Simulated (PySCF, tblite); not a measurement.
# C4H7NO: Lewis adducts, part 2 of 4

tblite 0.8.0 and PySCF 2.14.0. Atoms count from 0.

## 9. Single point (C4H8NO−, C/C=C(\[O-])NC): wB97X-D3(BJ)/ma-def2-TZVP

Geometry: PBE0-D3(BJ)/ma-def2-SVP.

Job settings and geometry (Å):

```
{"job": {"kind": "sp", "xc": "wB97X", "basis": "ma-def2-TZVP", "d3": "d3bj", "grid": 2}, "charge": -1, "multiplicity": 1}
C      2.644351     0.389723    -0.088736
C      1.341250    -0.309404    -0.301542
C      0.160658     0.167097     0.263675
O     -0.005970     1.222082     0.932857
N     -1.010028    -0.658774     0.075465
C     -2.265841     0.027247    -0.025729
H      2.447766     1.324505     0.462668
H      3.387525    -0.184827     0.509792
H      1.326712    -1.266883    -0.838424
H     -0.859511    -1.329727    -0.670074
H     -2.284161     0.800953     0.756107
H     -3.111251    -0.665731     0.135443
H     -2.430440     0.547950    -0.998958
H      3.167244     0.672318    -1.028005
```

What it wrote:

```text
coarse grid: 11456 points
cycle   1  E = -287.2829841604  dE =  8.403e-01  |g| = 8.994e-01  |ddm| = 2.705e+00
cycle   2  E = -287.1680836482  dE =  1.149e-01  |g| = 1.256e+00  |ddm| = 2.915e+01
cycle   3  E = -287.4577965407  dE = -2.897e-01  |g| = 1.218e-01  |ddm| = 2.775e+01
cycle   4  E = -287.4607646932  dE = -2.968e-03  |g| = 5.471e-02  |ddm| = 6.061e-01
cycle   5  E = -287.4615242023  dE = -7.595e-04  |g| = 6.885e-03  |ddm| = 4.008e-01
cycle   6  E = -287.4615644861  dE = -4.028e-05  |g| = 3.039e-03  |ddm| = 1.576e-01
cycle   7  E = -287.4615722290  dE = -7.743e-06  |g| = 1.364e-03  |ddm| = 5.363e-02
final grid: 110008 points
cycle   8  E = -287.4473835754  dE = -4.760e-05  |g| = 4.866e-03  |ddm| = 5.998e-02
cycle   9  E = -287.4473830847  dE =  4.906e-07  |g| = 5.514e-03  |ddm| = 1.159e-02
cycle  10  E = -287.4473882710  dE = -5.186e-06  |g| = 6.671e-04  |ddm| = 6.649e-03
cycle  11  E = -287.4473884051  dE = -1.341e-07  |g| = 2.806e-04  |ddm| = 3.962e-03
cycle  12  E = -287.4473884480  dE = -4.295e-08  |g| = 7.071e-05  |ddm| = 3.363e-03
cycle  13  E = -287.4473884596  dE = -1.154e-08  |g| = 4.482e-05  |ddm| = 3.051e-03
cycle  14  E = -287.4473884616  dE = -2.076e-09  |g| = 1.463e-05  |ddm| = 1.296e-03
converged SCF energy = -287.4473884616
```

Wall time 13 s (1 thread of AMD EPYC 7R43, shared host); peak memory 1 GiB.

## 10. Single point (C4H8NO−, C/C=C(\[O-])NC): wB97X-D3(BJ)/ma-def2-TZVP in acetone

Geometry: PBE0-D3(BJ)/ma-def2-SVP.

Settings changed since step 9:

```diff
@@ -1,2 +1,2 @@
-{"job": {"kind": "sp", "xc": "wB97X", "basis": "ma-def2-TZVP", "d3": "d3bj", "grid": 2}, "charge": -1, "multiplicity": 1}
+{"job": {"kind": "sp", "xc": "wB97X", "basis": "ma-def2-TZVP", "d3": "d3bj", "grid": 2, "solvent": "acetone"}, "charge": -1, "multiplicity": 1}
 C      2.644351     0.389723    -0.088736
```

What it wrote:

```text
final grid: 110008 points
cycle   1  E = -287.5406595895  dE = -4.014e-03  |g| = 4.367e-02  |ddm| = 1.067e+00
cycle   2  E = -287.5410726092  dE = -4.130e-04  |g| = 3.732e-02  |ddm| = 4.578e-01
cycle   3  E = -287.5413390647  dE = -2.665e-04  |g| = 8.907e-03  |ddm| = 5.954e-02
cycle   4  E = -287.5413701402  dE = -3.108e-05  |g| = 4.373e-03  |ddm| = 9.053e-02
cycle   5  E = -287.5413792025  dE = -9.062e-06  |g| = 8.753e-04  |ddm| = 4.939e-02
cycle   6  E = -287.5413797759  dE = -5.733e-07  |g| = 4.057e-04  |ddm| = 5.143e-03
cycle   7  E = -287.5413798913  dE = -1.155e-07  |g| = 1.736e-04  |ddm| = 3.453e-03
cycle   8  E = -287.5413799188  dE = -2.745e-08  |g| = 5.165e-05  |ddm| = 2.064e-03
cycle   9  E = -287.5413799211  dE = -2.293e-09  |g| = 2.253e-05  |ddm| = 3.223e-04
converged SCF energy = -287.5413799211
```

It took 13 s on 1 thread of AMD EPYC 7R43, shared host; peak memory 1.3 GiB.

## 11. Single point (C4H7NO): wB97X-D3(BJ)/ma-def2-TZVP in acetone

Geometry: PBE0-D3(BJ)/ma-def2-SVP.

Job settings and geometry (Å):

```
{"job": {"kind": "sp", "xc": "wB97X", "basis": "ma-def2-TZVP", "d3": "d3bj", "grid": 2, "solvent": "acetone"}, "charge": 0, "multiplicity": 1}
C      2.614260     0.168759     0.191921
C      1.450874    -0.387366    -0.150396
C      0.158354     0.295833     0.150264
O      0.096065     1.380978     0.702791
N     -0.945171    -0.399477    -0.245610
C     -2.284120     0.085711    -0.045946
H      2.620444     1.137831     0.699852
H      3.568720    -0.318095    -0.021236
H      1.420571    -1.357217    -0.659642
H     -0.810761    -1.293069    -0.698765
H     -2.213343     1.056527     0.461476
H     -2.873044    -0.599851     0.584373
H     -2.811068     0.226046    -1.003534
```

What it wrote:

```text
final grid: 104640 points
cycle   1  E = -286.8375825679  dE = -2.002e-03  |g| = 4.143e-02  |ddm| = 3.404e-01
cycle   2  E = -286.8376513080  dE = -6.874e-05  |g| = 4.687e-02  |ddm| = 1.689e-01
cycle   3  E = -286.8380280985  dE = -3.768e-04  |g| = 6.137e-03  |ddm| = 3.239e-02
cycle   4  E = -286.8380489508  dE = -2.085e-05  |g| = 2.164e-03  |ddm| = 3.848e-02
cycle   5  E = -286.8380521243  dE = -3.173e-06  |g| = 6.942e-04  |ddm| = 1.460e-02
cycle   6  E = -286.8380524177  dE = -2.934e-07  |g| = 2.330e-04  |ddm| = 1.916e-03
cycle   7  E = -286.8380524591  dE = -4.144e-08  |g| = 9.265e-05  |ddm| = 1.134e-03
cycle   8  E = -286.8380524623  dE = -3.221e-09  |g| = 2.341e-05  |ddm| = 2.467e-04
converged SCF energy = -286.8380524623
```

Wall time 11 s (1 thread of AMD EPYC 7R43, shared host); peak memory 1.2 GiB.

## 12. Single point (H−): wB97X-D3(BJ)/aug-cc-pVQZ in acetone

Geometry: atom.

Job settings and geometry (Å):

```
{"job": {"kind": "sp", "xc": "wB97X", "basis": "aug-cc-pVQZ", "d3": "d3bj", "grid": 2, "solvent": "acetone"}, "charge": -1, "multiplicity": 1}
H      0.000000     0.000000     0.000000
```

What it wrote:

```text
final grid: 5376 points
cycle   1  E = -0.6563018480  dE = -2.384e-02  |g| = 6.311e-02  |ddm| = 5.307e-01
cycle   2  E = -0.6598852036  dE = -3.583e-03  |g| = 2.277e-02  |ddm| = 2.390e-01
cycle   3  E = -0.6605982841  dE = -7.131e-04  |g| = 2.190e-03  |ddm| = 1.382e-01
cycle   4  E = -0.6606068809  dE = -8.597e-06  |g| = 1.005e-04  |ddm| = 1.588e-02
cycle   5  E = -0.6606068848  dE = -3.852e-09  |g| = 1.249e-05  |ddm| = 4.165e-04
converged SCF energy = -0.6606068848
```


## 13. Geometry optimisation with GFN2-xTB

This step treats C4H8NO−, `C=C[C@H]([O-])NC`.

Job settings and geometry (Å):

```
{"job": {"kind": "relax", "xc": "GFN2-xTB", "basis": "xTB"}, "charge": -1, "multiplicity": 1}
C      2.630500     0.162600     0.186600
C      1.440100    -0.378700    -0.173400
C      0.175800     0.288200     0.153500
O      0.093600     1.395600     0.682200
N     -0.948400    -0.403300    -0.234300
C     -2.295100     0.084000    -0.054700
H      2.620900     1.143700     0.688800
H      3.580200    -0.309100    -0.016200
H      1.429600    -1.364100    -0.660900
H     -0.820100    -1.295700    -0.693500
H     -2.220300     1.052600     0.454600
H     -2.881500    -0.606600     0.584200
H     -2.822200     0.228400    -0.986900
H      0.065900     0.854600    -0.802600
```

What it wrote:

```text
step      E/eV     max force
  0    -534.12759    9.542
  1    -535.55961    5.438
  2    -536.26668    2.925
  3    -536.90161    2.304
  4    -537.04700    1.277
  5    -537.14481    1.421
  6    -537.19946    0.514
  7    -537.22001    0.492
  8    -537.23654    0.379
  9    -537.25154    0.327
 10    -537.26741    0.324
 11    -537.27908    0.296
 12    -537.28766    0.210
 13    -537.29449    0.216
 14    -537.30032    0.188
 15    -537.30449    0.136
 16    -537.30689    0.107
 17    -537.30876    0.116
 18    -537.31101    0.135
 19    -537.31344    0.168
 20    -537.31559    0.124
 21    -537.31751    0.123
 22    -537.31965    0.141
 23    -537.32228    0.146
 24    -537.32514    0.144
 25    -537.32753    0.107
 26    -537.32942    0.099
 27    -537.33131    0.122
 28    -537.33321    0.116
 29    -537.33481    0.101
 30    -537.33624    0.101
 31    -537.33779    0.120
 32    -537.33973    0.132
 33    -537.34203    0.128
 34    -537.34432    0.113
 35    -537.34628    0.094
 36    -537.34781    0.093
 37    -537.34893    0.096
 38    -537.34970    0.082
 39    -537.35020    0.057
 40    -537.35049    0.039
 41    -537.35064    0.029
 42    -537.35076    0.023
 43    -537.35085    0.021
 44    -537.35092    0.022
 45    -537.35100    0.022
 46    -537.35110    0.031
 47    -537.35122    0.040
 48    -537.35138    0.039
 49    -537.35156    0.046
 50    -537.35177    0.049
 51    -537.35206    0.053
 52    -537.35245    0.077
 53    -537.35292    0.074
 54    -537.35331    0.040
 55    -537.35357    0.036
 56    -537.35375    0.039
 57    -537.35391    0.044
 58    -537.35406    0.031
 59    -537.35420    0.033
 60    -537.35435    0.035
 61    -537.35449    0.046
 62    -537.35462    0.034
 63    -537.35474    0.034
 64    -537.35485    0.031
 65    -537.35497    0.040
 66    -537.35507    0.039
 67    -537.35517    0.031
 68    -537.35528    0.035
 69    -537.35542    0.048
 70    -537.35564    0.075
 71    -537.35593    0.076
 72    -537.35620    0.042
 73    -537.35640    0.041
 74    -537.35655    0.043
 75    -537.35668    0.057
 76    -537.35682    0.038
 77    -537.35691    0.023
 78    -537.35696    0.017
 79    -537.35701    0.026
 80    -537.35705    0.018
 81    -537.35708    0.015
 82    -537.35709    0.011
 83    -537.35711    0.016
 84    -537.35713    0.015
 85    -537.35715    0.013
 86    -537.35717    0.014
 87    -537.35719    0.012
 88    -537.35720    0.011
 89    -537.35721    0.009
```

Along the way: (not every step is listed)

```csv
step,energy from step 0 (eV),largest force (eV/Å)
0,0.0000,9.5416
1,-1.4320,5.4382
2,-2.1391,2.9252
3,-2.7740,2.3039
4,-2.9194,1.2774
5,-3.0172,1.4214
6,-3.0719,0.5144
7,-3.0924,0.4920
8,-3.1089,0.3792
15,-3.1769,0.1358
22,-3.1921,0.1406
29,-3.2072,0.1014
36,-3.2202,0.0935
43,-3.2233,0.0214
50,-3.2242,0.0488
57,-3.2263,0.0442
64,-3.2273,0.0311
71,-3.2283,0.0756
78,-3.2294,0.0175
84,-3.2295,0.0146
85,-3.2296,0.0130
86,-3.2296,0.0143
87,-3.2296,0.0119
88,-3.2296,0.0112
89,-3.2296,0.0087
```

Distances of close pairs at the start and the end, largest changes first:

```csv
bond,before (Å),after (Å),change (Å)
C2–N4,1.376,1.543,+0.167
C2–H13,1.117,1.190,+0.073
C1–C2,1.466,1.536,+0.069
C2–O3,1.230,1.276,+0.046
C0–C1,1.356,1.318,-0.038
C5–H12,1.081,1.108,+0.028
C0–H6,1.102,1.078,-0.024
C1–H8,1.099,1.088,-0.011
```

The next job starts from the end point, and lists it.

## 14. Vibrational analysis with GFN2-xTB

Job settings and geometry (Å):

```
{"job": {"kind": "ir", "xc": "GFN2-xTB", "basis": "xTB"}, "charge": -1, "multiplicity": 1}
C      2.549965     0.114931     0.346211
C      1.466435    -0.289548    -0.286723
C      0.152146     0.504400    -0.265598
O      0.076797     1.526670     0.493595
N     -0.914251    -0.573365     0.018512
C     -2.214470     0.031537     0.124944
H      2.496337     1.011094     0.942590
H      3.502314    -0.402938     0.307472
H      1.472949    -1.185369    -0.904512
H     -0.898470    -1.251409    -0.743060
H     -2.064277     0.931724     0.725265
H     -2.914607    -0.643636     0.633068
H     -2.660285     0.331424    -0.844211
H     -0.001647     0.746672    -1.420088
```

What it wrote:

```text
mode    cm-1     km/mol
  1      62.4      3.50
  2      98.9      5.00
  3     197.2      6.26
  4     198.4      3.85
  5     270.7     10.58
  6     347.1      6.06
  7     499.8     23.49
  8     504.7     13.77
  9     657.7     34.34
 10     777.3    120.78
 11     841.9     46.94
 12     857.0      7.89
 13     872.4     95.35
 14    1006.7     11.06
 15    1021.7      7.31
 16    1073.1      7.40
 17    1111.0     76.37
 18    1132.2     67.64
 19    1234.3    145.32
 20    1269.7      5.79
 21    1304.2    240.56
 22    1347.1     42.71
 23    1362.9     27.78
 24    1382.6     27.64
 25    1407.3    247.73
 26    1486.4     10.36
 27    1499.1     11.57
 28    1689.3     10.30
 29    1843.6    714.42
 30    2739.3    224.39
 31    2885.0    189.29
 32    2950.3    136.96
 33    2968.0     20.72
 34    2992.4    209.17
 35    3101.3     31.94
 36    3276.1     90.15
ZPE 288.713  H(298)-E 310.644  G(298)-E 207.643 kJ/mol  S 345.47 J/(mol K)
```

The strongest bands and the atoms that carry them (share of the mass-weighted mode):

```csv
cm⁻¹,km/mol,atoms
1234,145.3,H13 71 %
1304,240.6,"C2 35 %, O3 26 %"
1407,247.7,"C2 20 %, H7 17 %, H6 14 %, H10 13 %"
1844,714.4,H13 91 %
2739,224.4,H12 91 %
2885,189.3,H11 92 %
2950,137.0,H8 84 %
2992,209.2,H7 84 %
```

## 15. Geometry optimisation at PBE0-D3(BJ)/ma-def2-SVP

This step treats C4H8NO−, `C=C[C@H]([O-])NC`.

Settings changed since step 14:

```diff
@@ -1,2 +1,2 @@
-{"job": {"kind": "ir", "xc": "GFN2-xTB", "basis": "xTB"}, "charge": -1, "multiplicity": 1}
+{"job": {"xc": "PBE0", "basis": "ma-def2-SVP", "d3": "d3bj", "grid": 1, "kind": "geom"}, "charge": -1, "multiplicity": 1}
 C      2.549965     0.114931     0.346211
```

What it wrote:

```text
step   0  E = -286.65269074  max force = 0.020490
step   1  E = -286.65439443  max force = 0.013944
step   2  E = -286.65452228  max force = 0.011404
step   3  E = -286.65500204  max force = 0.002850
step   4  E = -286.65502763  max force = 0.001593
step   5  E = -286.65503759  max force = 0.000574
step   6  E = -286.65504054  max force = 0.000415
optimisation converged
```

It took 40 s on 1 thread of AMD EPYC 7R43, shared host; peak memory 0.61 GiB.

Along the way:

```csv
step,energy from step 0 (eV),largest force component (eV/Å)
0,0.0000,1.0536
1,-0.0464,0.7170
2,-0.0498,0.5864
3,-0.0629,0.1466
4,-0.0636,0.0819
5,-0.0639,0.0295
6,-0.0639,0.0213
```

Close pairs (by a distance rule), those that changed most:

```csv
bond,before (Å),after (Å),change (Å)
C2–N4,1.543,1.514,-0.028
C2–O3,1.276,1.300,+0.025
C2–H13,1.190,1.165,-0.025
C0–H6,1.078,1.097,+0.019
C0–C1,1.318,1.335,+0.017
C1–H8,1.088,1.103,+0.015
C0–H7,1.085,1.096,+0.011
C5–H12,1.108,1.119,+0.011
```

The next job starts from the end point, and lists it.

```csv
at the end point,value
point group (found at 0.08 Å tolerance),C1
"rotational constants (GHz, main isotopes)","8.521, 2.233, 1.877"
```

## 16. Single point (C4H8NO−, C=C[C@H]([O-])NC): wB97X-D3(BJ)/ma-def2-TZVP

Geometry: PBE0-D3(BJ)/ma-def2-SVP.

Job settings and geometry (Å):

```
{"job": {"kind": "sp", "xc": "wB97X", "basis": "ma-def2-TZVP", "d3": "d3bj", "grid": 2}, "charge": -1, "multiplicity": 1}
C      2.588945     0.166167     0.218528
C      1.460529    -0.282646    -0.336609
C      0.136014     0.477928    -0.226291
O      0.112191     1.502149     0.574537
N     -0.904641    -0.573877     0.096335
C     -2.216707     0.008793     0.174970
H      2.530522     1.092287     0.803373
H      3.548706    -0.353431     0.117810
H      1.463986    -1.206941    -0.938258
H     -0.887648    -1.282099    -0.638738
H     -2.166480     0.839316     0.896140
H     -2.962825    -0.729384     0.521619
H     -2.582671     0.443119    -0.789498
H     -0.076375     0.758379    -1.336831
```

What it wrote:

```text
coarse grid: 11456 points
cycle   1  E = -287.2061767399  dE =  7.848e-01  |g| = 9.876e-01  |ddm| = 2.756e+00
cycle   2  E = -286.0617328976  dE =  1.144e+00  |g| = 2.341e+00  |ddm| = 6.852e+02
cycle   3  E = -287.4003726770  dE = -1.339e+00  |g| = 2.487e-01  |ddm| = 6.812e+02
cycle   4  E = -287.4146204591  dE = -1.425e-02  |g| = 1.181e-01  |ddm| = 1.872e+00
cycle   5  E = -287.4176981748  dE = -3.078e-03  |g| = 2.194e-02  |ddm| = 1.562e+00
cycle   6  E = -287.4178608958  dE = -1.627e-04  |g| = 1.169e-02  |ddm| = 6.912e-01
cycle   7  E = -287.4179015357  dE = -4.064e-05  |g| = 2.851e-03  |ddm| = 2.279e-01
cycle   8  E = -287.4179081573  dE = -6.622e-06  |g| = 7.412e-04  |ddm| = 1.506e-01
final grid: 110008 points
cycle   9  E = -287.4042500613  dE = -4.718e-05  |g| = 5.174e-03  |ddm| = 5.895e-02
cycle  10  E = -287.4042489757  dE =  1.086e-06  |g| = 5.962e-03  |ddm| = 1.773e-02
cycle  11  E = -287.4042548928  dE = -5.917e-06  |g| = 6.119e-04  |ddm| = 1.644e-02
cycle  12  E = -287.4042549830  dE = -9.012e-08  |g| = 2.305e-04  |ddm| = 5.407e-03
cycle  13  E = -287.4042550048  dE = -2.179e-08  |g| = 4.933e-05  |ddm| = 4.439e-03
cycle  14  E = -287.4042550078  dE = -3.037e-09  |g| = 2.621e-05  |ddm| = 2.650e-03
converged SCF energy = -287.4042550078
```

Run time: 13 s. Hardware: 1 thread of AMD EPYC 7R43, shared host; peak memory 1.1 GiB.

## 17. Single point (C₄H₈NO−, C=C[C@H]([O-])NC): wB97X-D3(BJ)/ma-def2-TZVP in acetone

Geometry: PBE0-D3(BJ)/ma-def2-SVP.

Settings changed since step 16:

```diff
@@ -1,2 +1,2 @@
-{"job": {"kind": "sp", "xc": "wB97X", "basis": "ma-def2-TZVP", "d3": "d3bj", "grid": 2}, "charge": -1, "multiplicity": 1}
+{"job": {"kind": "sp", "xc": "wB97X", "basis": "ma-def2-TZVP", "d3": "d3bj", "grid": 2, "solvent": "acetone"}, "charge": -1, "multiplicity": 1}
 C      2.588945     0.166167     0.218528
```

What it wrote:

```text
final grid: 110008 points
cycle   1  E = -287.5045626285  dE = -5.812e-03  |g| = 5.622e-02  |ddm| = 3.316e+00
cycle   2  E = -287.5050998982  dE = -5.373e-04  |g| = 5.508e-02  |ddm| = 6.311e-01
cycle   3  E = -287.5056568952  dE = -5.570e-04  |g| = 9.191e-03  |ddm| = 1.230e-01
cycle   4  E = -287.5057053437  dE = -4.845e-05  |g| = 5.236e-03  |ddm| = 1.354e-01
cycle   5  E = -287.5057172128  dE = -1.187e-05  |g| = 1.359e-03  |ddm| = 5.647e-02
cycle   6  E = -287.5057181671  dE = -9.543e-07  |g| = 5.003e-04  |ddm| = 6.925e-03
cycle   7  E = -287.5057183289  dE = -1.618e-07  |g| = 1.748e-04  |ddm| = 3.728e-03
cycle   8  E = -287.5057183580  dE = -2.905e-08  |g| = 4.365e-05  |ddm| = 2.424e-03
cycle   9  E = -287.5057183596  dE = -1.645e-09  |g| = 2.318e-05  |ddm| = 3.560e-04
converged SCF energy = -287.5057183596
```

It took 13 s on 1 thread of AMD EPYC 7R43, shared host; peak memory 1.3 GiB.

(Continued in part 3 of 4.)
